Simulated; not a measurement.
**BrF (bromine fluoride): test of scalar relativity in Python**

A script is to give a test of scalar relativity; the system is BrF (bromine fluoride). SMILES: FBr.

Computed with an electronic-structure code through its Python package. The levels of theory stand in the script.

## Step 1: The system

Bond lengths: F1–Br2 1.757 Å.

No structure file is read: the coordinates are typed or built in the script.

## Step 2: Script

Contents of x2c_brf.py:

```python
import warnings

import dft as az
import numpy as np


def main() -> None:
    warnings.simplefilter("ignore", az.DeckWarning)

    brf = (
        az.Crystal.molecule()
        .atom("F", (0.8783, 0.0, 0.0))
        .atom("Br", (-0.8783, 0.0, 0.0))
    )

    calculation = brf.calculation().functional("b3lyp", dispersion="d3bj").forces()
    sets = {"none": "cc-pVTZ", "scalar": "cc-pVTZ-DK"}
    found = {kind: calculation.basis(gaussian=basis).pseudopotentials(relativity=kind).run(threads=1, pin="off").report for kind, basis in sets.items()}
    for kind, each in found.items():
        dipole = 4.803205 * np.linalg.norm(each["charge_distribution"]["dipole_moment_e_ang"])
        print(f"{kind:7s} E = {each['free_energy_ev']:.4f} eV  dipole {dipole:.3f} D  largest force component {np.abs(each['forces_ev_ang']).max():.4f} eV/A")
    print(f"relativity lowers the total energy by {found['none']['free_energy_ev'] - found['scalar']['free_energy_ev']:.3f} eV")


if __name__ == "__main__":
    main()
```

## Step 3: The calls as engine input

The engine receives this input (first run):

```yaml
crystal:
  periodic: [false, false, false]
  atoms:
    - { symbol: F, position_ang: [0.8783, 0.0, 0.0] }
    - { symbol: Br, position_ang: [-0.8783, 0.0, 0.0] }
basis:
  gaussian:
    orbitals: cc-pVTZ
hamiltonian:
  xc: b3lyp
  dispersion: d3bj
  pseudopotentials:
    relativity: none
output:
  forces: true
```

## Step 4: The run

Run with:

```bash
python x2c_brf.py
```

Standard output:

```text
none    E = -72764.5647 eV  dipole 1.387 D  largest force component 0.4618 eV/A
scalar  E = -73640.1254 eV  dipole 1.448 D  largest force component 0.5042 eV/A
relativity lowers the total energy by 875.561 eV
```

Wall time 3 s (1 thread of Arm Neoverse V1, shared host); peak memory 0.19 GiB.

## Step 5: Inputs of later runs

The engine's inputs for the other runs:

Run 2, against run 1:

```diff
@@ -8 +8 @@
-    orbitals: cc-pVTZ
+    orbitals: cc-pVTZ-DK
@@ -13 +13 @@
-    relativity: none
+    relativity: scalar
```

## Step 6: The runs side by side

One row for each of the 2 runs:

```csv
run,basis,relativity,energy (eV),SCF cycles,CPU time (s)
1,cc-pVTZ,none,-72764.5647,15,1.2
2,cc-pVTZ-DK,scalar,-73640.1254,15,1.3
```

## Step 7: Results

| quantity | value |
| --- | --- |
| relativistic lowering of the total energy | 875.561 eV |
| runs compared | 2 |

The total moves by -875.6 eV, nearly all in the cores, and the dipole from 1.39 to 1.45 D. What to keep in mind:
- The geometry is a force-field or estimated start, not a minimum of this method. The basis set changes with the Hamiltonian (a set recontracted for scalar relativity), and most of the change in the total lies in the cores.
- b3lyp holds the VWN-RPA fit, as in Gaussian; the form of ORCA and Turbomole is b3lyp5.
